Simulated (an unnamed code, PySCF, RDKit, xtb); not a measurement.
# Solving GaSi2H6F, step by step, part 2 of 2

Task: start from the formula GaSi2H6F, draw up candidate structures, narrow them down in stages, and characterise the one that lies lowest at 298.15 K.

xtb, the unnamed code and PySCF; isolated molecules. The steps go on from the part before.

## 11. c723ar at MP2/def2-TZVPP

Contents of input.yaml:

```yaml
crystal:
  periodic: [false, false, false]
  atoms:
    - {symbol: F, position_ang: [-2.798579, -0.465683, 0.244333]}
    - {symbol: Ga, position_ang: [-1.977552, 0.544453, -0.997168]}
    - {symbol: Si, position_ang: [-1.498637, -0.750503, -2.976608]}
    - {symbol: Si, position_ang: [-1.673988, 2.802501, -0.201103]}
    - {symbol: H, position_ang: [-2.775782, -1.250504, -3.568404]}
    - {symbol: H, position_ang: [-0.786163, 0.072736, -3.999631]}
    - {symbol: H, position_ang: [-0.641452, -1.919791, -2.618083]}
    - {symbol: H, position_ang: [-1.015601, 3.654646, -1.236624]}
    - {symbol: H, position_ang: [-0.819756, 2.790635, 1.024211]}
    - {symbol: H, position_ang: [-3.000337, 3.398690, 0.139780]}
basis:
  gaussian:
    orbitals: def2-TZVPP
correlation:
  method: mp2
  frozen_orbitals: {H: 0, F: 1, Ga: 9, Si: 5}
```

On the command line:

```console
$ dft run input.yaml --threads 2 --pin off --max-ram 4350MiB --events-out events.jsonl --progress --plain --runs-dir runs
```

The log of the run (excerpt; [...] marks lines left out):

```text
Warning: RAYON_NUM_THREADS=2 ignored (pool sized by the plan → 2); use --threads N
Functional definition: HF
  name "HF"
[...]
1464 factors; integrals over basis functions are off by at most 7.6e-4 eV
[...]
mean field -70862.61252444 eV, -2604.1529778692 hartree, gradient 1.6e-6 eV, S^2 0.000000; 0 other end points of the search recorded, 0 dependent functions left out
20 core orbitals not correlated: weight in the atoms' cores, before any rotation towards them, 1.000 or more for the frozen orbitals, at most 0.000 for the correlated occupied ones
reference -70862.61252444 eV, -2604.1529778692 hartree; 17, 17 occupied and 210, 210 virtual orbitals, 1464 factors
second order -19.88204928 eV of doubles, -0.00000000 eV of singles
Total energy: -70882.49457372 eV, -2604.8836297037 hartree
```

It took 3.9 s on 2 threads of Intel Xeon 6975P-C (Granite Rapids), shared host; peak memory 0.6 GiB.

## 12. c406d at CCSD(T)/def2-SVP

Contents of input.yaml:

```yaml
crystal:
  periodic: [false, false, false]
  atoms:
    - {symbol: F, position_ang: [-1.460393, -2.035001, -1.895350]}
    - {symbol: Ga, position_ang: [-1.871134, -0.685070, 0.088393]}
    - {symbol: Si, position_ang: [0.229560, -1.951187, -2.001447]}
    - {symbol: Si, position_ang: [0.543284, -0.605280, -0.121515]}
    - {symbol: H, position_ang: [0.508270, -1.375852, -3.346676]}
    - {symbol: H, position_ang: [0.694370, -3.365395, -1.953392]}
    - {symbol: H, position_ang: [1.370926, -1.303649, 0.906295]}
    - {symbol: H, position_ang: [1.183564, 0.691925, -0.490845]}
    - {symbol: H, position_ang: [-2.721034, 0.434972, -0.596973]}
    - {symbol: H, position_ang: [-2.510473, -1.806334, 0.971904]}
basis:
  gaussian:
    orbitals: def2-SVP
correlation:
  method: ccsd_t
  frozen_orbitals: {H: 0, F: 1, Ga: 9, Si: 5}
```

On the command line:

```console
$ dft run input.yaml --threads 2 --pin off --max-ram 4350MiB --events-out events.jsonl --progress --plain --runs-dir runs
```

The log of the run (excerpt; [...] marks lines left out):

```text
Warning: RAYON_NUM_THREADS=2 ignored (pool sized by the plan → 2); use --threads N
[... 2 set-up lines as earlier in the session ...]
[...]
1095 factors; integrals over basis functions are off by at most 1.1e-3 eV
[...]
mean field -70846.70659435 eV, -2603.5684457197 hartree, gradient 1.5e-6 eV, S^2 0.000000; 0 other end points of the search recorded, 0 dependent functions left out
20 core orbitals not correlated: weight in the atoms' cores, before any rotation towards them, 1.000 or more for the frozen orbitals, at most 0.000 for the correlated occupied ones
reference -70846.70659435 eV, -2603.5684457197 hartree; 17, 17 occupied and 75, 75 virtual orbitals, 1095 factors
second order -16.40883212 eV of doubles, -0.00000000 eV of singles
cycle   1  -16.81546307 eV  change   -4.1e-1 eV  update   1.2e-1
[...]
cycle   9  -17.54927445 eV  change   -3.0e-5 eV  update   2.6e-5
perturbative correction -0.45858428 eV, -0.0168526613 hartree
Total energy: -70864.71445307 eV, -2604.2302223216 hartree
```

It took 5.4 s on 2 threads of Intel Xeon 6975P-C (Granite Rapids), shared host.

## 13. Free energies and the winner

Energies in kcal/mol from c743ar; G adds the thermal terms to the CCSD(T)/def2-SVP + MP2/def2-TZVPP - MP2/def2-SVP energy.

| label | SMILES | spin | PBE0-D3(BJ)/pcseg-1 | HF/def2-SVP | MP2/def2-SVP | CCSD(T)/def2-SVP + MP2/def2-TZVPP - MP2/def2-SVP | G | share at equilibrium | T1 |
| --- | --- | --- | --- | --- | --- | --- | --- | --- | --- |
| c743ar | F[SiH2][GaH][SiH3] | singlet | 0.0 | 0.0 | 0.0 | 0.0 | 0.0 | 95.6 % | 0.012 |
| c723ar | [F][Ga]([SiH3])[SiH3] | singlet | -2.0 | -1.0 | -3.1 | 2.1 | 1.9 | 4.2 % | 0.015 |
| c406d | F[SiH2][SiH2][GaH2] | singlet | -1.0 | 1.1 | -2.4 | 1.4 | 3.6 | 0.2 % | 0.013 |
| c816d | [F][GaH][SiH2][SiH3] | singlet | 0.0 | 2.0 | -0.6 | 4.8 | 5.0 | < 0.1 % | 0.014 |

Lowest found: c743ar, `F[SiH2][GaH][SiH3]`, a singlet of point group C1. Bond lengths: F1–Si3 1.644 Å, Ga2–Si3 2.411 Å, Ga2–Si4 2.415 Å, Si3–H5 1.496 Å, Si3–H6 1.496 Å, Ga2–H7 1.570 Å, Si4–H8 1.495 Å, Si4–H9 1.496 Å, Si4–H10 1.497 Å. Some angles: F1–Si3–Ga2 112.7°, Si3–Ga2–Si4 119.8°, F1–Si3–H5 107.1°, F1–Si3–H6 107.1°, Ga2–Si3–H5 111.0°, Ga2–Si3–H6 111.0°, Si3–Ga2–H7 121.1°, Si4–Ga2–H7 119.0°, Ga2–Si4–H8 112.9°, Ga2–Si4–H9 110.2°.

```xyz
10

F    -2.3232    2.1220   -0.3434
Ga    0.6347    0.4600   -0.5785
Si   -1.3561    1.1674    0.5822
Si    2.2362   -0.9601    0.5396
H    -2.1764   -0.0091    1.0063
H    -1.0120    1.9494    1.8097
H     0.9122    0.9027   -2.0588
H     1.8626   -1.2556    1.9565
H     3.5863   -0.3150    0.5415
H     2.3515   -2.2627   -0.1882
```

## 14. Density, orbitals and dipole (PBE0/def2-TZVPD)

Contents of input.yaml:

```yaml
crystal:
  periodic: [false, false, false]
  atoms:
    - {symbol: F, position_ang: [-2.323186, 2.122017, -0.343357]}
    - {symbol: Ga, position_ang: [0.634692, 0.460000, -0.578498]}
    - {symbol: Si, position_ang: [-1.356101, 1.167415, 0.582168]}
    - {symbol: Si, position_ang: [2.236246, -0.960067, 0.539640]}
    - {symbol: H, position_ang: [-2.176389, -0.009053, 1.006283]}
    - {symbol: H, position_ang: [-1.012016, 1.949442, 1.809694]}
    - {symbol: H, position_ang: [0.912193, 0.902725, -2.058786]}
    - {symbol: H, position_ang: [1.862636, -1.255552, 1.956473]}
    - {symbol: H, position_ang: [3.586311, -0.314957, 0.541501]}
    - {symbol: H, position_ang: [2.351495, -2.262736, -0.188185]}
basis:
  gaussian:
    orbitals: def2-TZVPD
hamiltonian:
  xc: {name: PBE0}
output: {forces: true, orbitals: {seedname: orbitals}}
```

On the command line:

```console
$ dft run input.yaml --threads 2 --pin off --max-ram 4350MiB --events-out events.jsonl --progress --plain --runs-dir runs
```

The log of the run (excerpt; [...] marks lines left out):

```text
Warning: RAYON_NUM_THREADS=2 ignored (pool sized by the plan → 2); use --threads N
[... 2 set-up lines as earlier in the session ...]
[...]
1519 factors; their error is unknown
[...]
mean field -70934.56015845 eV, -2606.7970046511 hartree, gradient 9.6e-6 eV, S^2 0.000000; 0 other end points of the search recorded, 0 dependent functions left out
[...]
reference -70934.56020819 eV, -2606.7970064793 hartree; 37, 37 occupied and 197, 197 virtual orbitals, 1519 factors
[...]
Atom 5 at    -1.012016     1.949442     1.809694 Å, force    -0.057219    -0.038484    -0.080694 eV/Å
Atom 6 at     0.912193     0.902725    -2.058786 Å, force     0.011529     0.011072    -0.043750 eV/Å
Atom 7 at     1.862636    -1.255552     1.956473 Å, force     0.036427     0.014588    -0.099566 eV/Å
Atom 8 at     3.586311    -0.314957     0.541501 Å, force    -0.087468    -0.050014     0.003809 eV/Å
Atom 9 at     2.351495    -2.262736    -0.188185 Å, force    -0.001610     0.084965     0.053781 eV/Å
Dipole moment:     0.220532    -0.170349     0.100711 e Å
```

Wall time 5.4 s (2 threads of Intel Xeon 6975P-C (Granite Rapids), shared host); peak memory 0.77 GiB.

## 15. Frequencies after a tight-binding relaxation (GFN2-xTB)

Contents of start.xyz:

```xyz
10
c743ar
F     -2.323186     2.122017    -0.343357
Ga     0.634692     0.460000    -0.578498
Si    -1.356101     1.167415     0.582168
Si     2.236246    -0.960067     0.539640
H     -2.176389    -0.009053     1.006283
H     -1.012016     1.949442     1.809694
H      0.912193     0.902725    -2.058786
H      1.862636    -1.255552     1.956473
H      3.586311    -0.314957     0.541501
H      2.351495    -2.262736    -0.188185
```

On the command line:

```console
$ xtb start.xyz --gfn 2 --ohess tight
```

The log of the run (excerpt; [...] marks lines left out):

```text
[...]
         ::                     SUMMARY                     ::
         :::::::::::::::::::::::::::::::::::::::::::::::::::::
         :: total energy             -12.479769548629 Eh    ::
         :: gradient norm              0.001558754095 Eh/a0 ::
         :: HOMO-LUMO gap              3.222474327219 eV    ::
         ::.................................................::
         :: SCC energy               -12.538834422372 Eh    ::
         :: -> isotropic ES            0.040597766398 Eh    ::
         :: -> anisotropic ES          0.003099509495 Eh    ::
         :: -> anisotropic XC          0.002344482063 Eh    ::
         :: -> dispersion             -0.006188666200 Eh    ::
         :: repulsion energy           0.059064873744 Eh    ::
         :: add. restraining           0.000000000000 Eh    ::
         :: total charge               0.000000000000 e     ::
         :::::::::::::::::::::::::::::::::::::::::::::::::::::
[...]
          | TOTAL ENERGY              -12.479769548629 Eh   |
          | TOTAL ENTHALPY            -12.425409649564 Eh   |
          | TOTAL FREE ENERGY         -12.469071825695 Eh   |
          | GRADIENT NORM               0.001558758101 Eh/α |
[...]
```

## 16. Electronic excitations (TD-B3LYP/def2-SVPD)

An in-house driver calls PySCF's response routines at TD-B3LYP/def2-SVPD; it has no typed input.

The log of the run:

```text
coarse grid: 40376 points
cycle   1  E = -2606.8476572026  dE = -5.851e-01  |g| = 7.094e-01  |ddm| = 3.332e+00
cycle   2  E = -2606.7102541088  dE =  1.374e-01  |g| = 1.183e+00  |ddm| = 1.536e+00
cycle   3  E = -2606.9208617575  dE = -2.106e-01  |g| = 1.308e-01  |ddm| = 9.613e-01
cycle   4  E = -2606.9232916401  dE = -2.430e-03  |g| = 3.698e-02  |ddm| = 1.409e-01
cycle   5  E = -2606.9234521075  dE = -1.605e-04  |g| = 3.963e-03  |ddm| = 2.877e-02
cycle   6  E = -2606.9234570538  dE = -4.946e-06  |g| = 9.719e-04  |ddm| = 8.674e-03
final grid: 80984 points
cycle   7  E = -2606.9236450752  dE = -6.069e-08  |g| = 1.085e-03  |ddm| = 4.631e-03
cycle   8  E = -2606.9236449400  dE =  1.352e-07  |g| = 1.458e-03  |ddm| = 3.426e-03
cycle   9  E = -2606.9236454431  dE = -5.031e-07  |g| = 2.461e-04  |ddm| = 1.589e-03
cycle  10  E = -2606.9236454570  dE = -1.386e-08  |g| = 1.146e-05  |ddm| = 3.190e-04
cycle  11  E = -2606.9236454570  dE = -5.821e-11  |g| = 3.035e-06  |ddm| = 2.214e-05
converged SCF energy = -2606.9236454570

Static polarisability (au): isotropic 94.906, principal 73.196 91.482 120.040

Singlet excitations
state   eV       nm        f      main configurations
  1   3.4507    359.3   0.00005   H->L 0.99
  2   4.2007    295.2   0.00159   H-1->L 0.99
  3   5.5016    225.4   0.04075   H->L+1 0.92
  4   5.9177    209.5   0.00861   H-2->L 0.93
  5   6.0520    204.9   0.00245   H-3->L 0.99
  6   6.1904    200.3   0.01524   H-4->L 0.78, H->L+2 0.16
  7   6.2600    198.1   0.07411   H->L+2 0.50, H-1->L+1 0.25, H->L+3 0.12
  8   6.3823    194.3   0.04302   H-1->L+1 0.53, H->L+3 0.18, H->L+4 0.17

Triplet excitations (Tamm-Dancoff, eV): 2.9235 3.7131 4.9084
```

The roots found:

| excited state | energy (eV) | strength |
| --- | --- | --- |
| 1 | 3.451 | 0.0001 |
| 2 | 4.201 | 0.0016 |
| 3 | 5.502 | 0.0408 |
| 4 | 5.918 | 0.0086 |
| 5 | 6.052 | 0.0024 |
| 6 | 6.190 | 0.0152 |
| 7 | 6.260 | 0.0741 |
| 8 | 6.382 | 0.0430 |

## 17. NMR shieldings (GIAO PBE0/pcSseg-1)

An in-house driver calls PySCF's response routines at GIAO PBE0/pcSseg-1; it has no typed input.

The log of the run:

```text
coarse grid: 40376 points
cycle   1  E = -2606.3864131796  dE = -6.337e-01  |g| = 1.071e+00  |ddm| = 2.871e+00
cycle   2  E = -2606.2615980591  dE =  1.248e-01  |g| = 1.417e+00  |ddm| = 1.556e+00
cycle   3  E = -2606.4900347089  dE = -2.284e-01  |g| = 1.578e-01  |ddm| = 1.052e+00
cycle   4  E = -2606.4932032199  dE = -3.169e-03  |g| = 6.500e-02  |ddm| = 1.451e-01
cycle   5  E = -2606.4936434411  dE = -4.402e-04  |g| = 4.317e-03  |ddm| = 3.962e-02
cycle   6  E = -2606.4936457636  dE = -2.323e-06  |g| = 1.102e-03  |ddm| = 5.299e-03
final grid: 80984 points
cycle   7  E = -2606.4938292970  dE = -9.943e-08  |g| = 1.065e-03  |ddm| = 2.712e-03
cycle   8  E = -2606.4938292571  dE =  3.994e-08  |g| = 1.251e-03  |ddm| = 2.269e-03
cycle   9  E = -2606.4938295470  dE = -2.900e-07  |g| = 2.159e-04  |ddm| = 1.109e-03
cycle  10  E = -2606.4938295547  dE = -7.672e-09  |g| = 8.661e-06  |ddm| = 2.051e-04
cycle  11  E = -2606.4938295547  dE = -2.638e-11  |g| = 2.149e-06  |ddm| = 1.521e-05
converged SCF energy = -2606.4938295547

GIAO shielding tensors (ppm)
atom      isotropic    diamagn.    paramagn.     s11        s22        s33       span
  0 F      436.467     465.485     -29.019    399.436    432.955    477.009     77.574
  1 Ga     872.888    2640.308   -1767.420    342.855    700.777   1575.031   1232.177
  2 Si     336.196     876.176    -539.981    213.670    324.727    470.189    256.519
  3 Si     472.166     880.038    -407.872    466.563    472.801    477.135     10.572
  4 H       25.287      27.794      -2.506     21.493     25.517     28.853      7.360
  5 H       25.286      27.545      -2.259     21.490     25.512     28.855      7.365
  6 H       23.366      28.958      -5.593     19.074     21.442     29.581     10.508
  7 H       27.842      28.367      -0.525     24.421     26.233     32.870      8.449
  8 H       27.793      28.103      -0.310     24.746     25.422     33.211      8.465
  9 H       27.809      28.171      -0.362     24.833     25.400     33.195      8.361
```

Isotropic shieldings, averaged over atoms that the bond graph makes equivalent (absolute, not shifts):

| atoms | shielding (ppm) |
| --- | --- |
| F1 | 436.5 |
| Ga2 | 872.9 |
| Si3 | 336.2 |
| Si4 | 472.2 |
| H5, H6 | 25.29 |
| H7 | 23.37 |
| H8, H9, H10 | 27.81 |

## 18. The cation at the same geometry (PBE0/def2-TZVPD)

input.yaml, as its differences from that of step 14:

```diff
@@ -14,6 +14,5 @@
 basis:
-  gaussian:
-    orbitals: def2-TZVPD
-hamiltonian:
-  xc: {name: PBE0}
-output: {forces: true, orbitals: {seedname: orbitals}}
+  gaussian: {orbitals: def2-TZVPD}
+total_charge: 1
+magnetization: {spin_polarized: true, initial_magnetization: 1}
+hamiltonian: {xc: pbe0}
```

On the command line:

```console
$ dft run input.yaml --threads 2 --pin off --max-ram 4350MiB --events-out events.jsonl --progress --plain --runs-dir runs
```

The log of the run (excerpt; [...] marks lines left out):

```text
Warning: RAYON_NUM_THREADS=2 ignored (pool sized by the plan → 2); use --threads N
[... 2 set-up lines as earlier in the session ...]
[...]
1519 factors; their error is unknown
[...]
mean field -70925.35060732 eV, -2606.4585598897 hartree, gradient 3.9e-5 eV, S^2 0.758999; 2 other end points of the search recorded, 0 dependent functions left out
reference -70925.35065450 eV, -2606.4585616236 hartree; 37, 36 occupied and 197, 198 virtual orbitals, 1519 factors
Total energy: -70925.35065450 eV, -2606.4585616236 hartree
```

It took 11 s on 2 threads of Intel Xeon 6975P-C (Granite Rapids), shared host; peak memory 0.98 GiB.

Difference from the parent: 9.21 eV.

## 19. The anion at the same geometry (PBE0/def2-TZVPD)

input.yaml, as its differences from that of step 18:

```diff
@@ -15,4 +15,5 @@
   gaussian: {orbitals: def2-TZVPD}
-total_charge: 1
+total_charge: -1
 magnetization: {spin_polarized: true, initial_magnetization: 1}
 hamiltonian: {xc: pbe0}
+scf: {lower_state_search: off}
```

On the command line:

```console
$ dft run input.yaml --threads 2 --pin off --max-ram 4350MiB --events-out events.jsonl --progress --plain --runs-dir runs
```

The log of the run (excerpt; [...] marks lines left out):

```text
Warning: RAYON_NUM_THREADS=2 ignored (pool sized by the plan → 2); use --threads N
[... 2 set-up lines as earlier in the session ...]
[...]
1519 factors; their error is unknown
[...]
mean field -70935.59815183 eV, -2606.8351502043 hartree, gradient 5.8e-6 eV, S^2 0.754671; 0 other end points of the search recorded, 0 dependent functions left out
reference -70935.59820698 eV, -2606.8351522312 hartree; 38, 37 occupied and 196, 197 virtual orbitals, 1519 factors
Total energy: -70935.59820698 eV, -2606.8351522312 hartree
Checks for a lower state left out: stability, starts, cluster_reference, orbital_swaps, neighbouring_geometries, increment
```

Wall time 5.4 s (2 threads of Intel Xeon 6975P-C (Granite Rapids), shared host); peak memory 0.86 GiB.

Parent less the species with the added electron: 1.04 eV.

## 20. The triplet at the same geometry (PBE0/def2-TZVPD)

input.yaml, as its differences from that of step 19:

```diff
@@ -14,6 +14,8 @@
 basis:
-  gaussian: {orbitals: def2-TZVPD}
-total_charge: -1
-magnetization: {spin_polarized: true, initial_magnetization: 1}
-hamiltonian: {xc: pbe0}
-scf: {lower_state_search: off}
+  gaussian:
+    orbitals: def2-TZVPD
+magnetization:
+  spin_polarized: true
+  initial_magnetization: 2
+hamiltonian:
+  xc: {name: PBE0}
```

On the command line:

```console
$ dft run input.yaml --threads 2 --pin off --max-ram 4350MiB --events-out events.jsonl --progress --plain --runs-dir runs
```

The log of the run (excerpt; [...] marks lines left out):

```text
Warning: RAYON_NUM_THREADS=2 ignored (pool sized by the plan → 2); use --threads N
[... 2 set-up lines as earlier in the session ...]
[...]
1519 factors; their error is unknown
[...]
mean field -70931.60146502 eV, -2606.6882746732 hartree, gradient 3.7e-5 eV, S^2 2.009305; 2 other end points of the search recorded, 0 dependent functions left out
reference -70931.60151303 eV, -2606.6882764374 hartree; 38, 36 occupied and 196, 198 virtual orbitals, 1519 factors
Total energy: -70931.60151303 eV, -2606.6882764374 hartree
```

Run time: 11 s. Hardware: 2 threads of Intel Xeon 6975P-C (Granite Rapids), shared host; peak memory 0.99 GiB.

It lies 2.96 eV above the singlet.

## 21. Results

This closing draws on all 2 parts.

| quantity | value |
| --- | --- |
| lowest structure found | F[SiH2][GaH][SiH3], singlet, C1 |
| next finalist | [F][Ga]([SiH3])[SiH3], singlet, 1.9 kcal/mol higher in G |
| share at equilibrium, among the finalists | 95.6 % |
| funnel | 32 starts, 22 minima at GFN2-xTB, 13 screening runs, 2 rescued, 6 relaxed, 4 ranked |
| harmonic wavenumbers, lowest and highest (PBE0-D3(BJ)/pcseg-1) | 16 and 2238 cm⁻¹ |
| rotational constants, same geometry | 0.253, 0.03541, 0.03175 cm⁻¹ |
| dipole moment (PBE0/def2-TZVPD) | 1.42 D |
| HOMO energy (PBE0/def2-TZVPD) | -7.40 eV |
| LUMO energy (PBE0/def2-TZVPD) | -2.58 eV |
| HOMO–LUMO gap (PBE0/def2-TZVPD) | 4.81 eV |
| lowest excitation (TD-B3LYP/def2-SVPD) | 3.45 eV (f = 0.000) |
| strongest of the states computed, same level | 6.26 eV (f = 0.074) |
| lowest triplet excitation, same level, Tamm-Dancoff | 2.92 eV |
| vertical ionisation energy | 9.21 eV |
| vertical electron affinity | 1.04 eV |
| vertical triplet less singlet | +2.96 eV |

In words: `F[SiH2][GaH][SiH3]` comes out lowest. The margin, 1.9 kcal/mol, is modest. PBE0-D3(BJ)/pcseg-1, HF/def2-SVP and MP2/def2-SVP favour the singlet [F][Ga]([SiH3])[SiH3]. 3 minima inside the window were never screened. Lowest found is not proven lowest: the search is finite, and each finalist counts with one conformer. Patterns outside the rules of the enumeration were met only by chance.
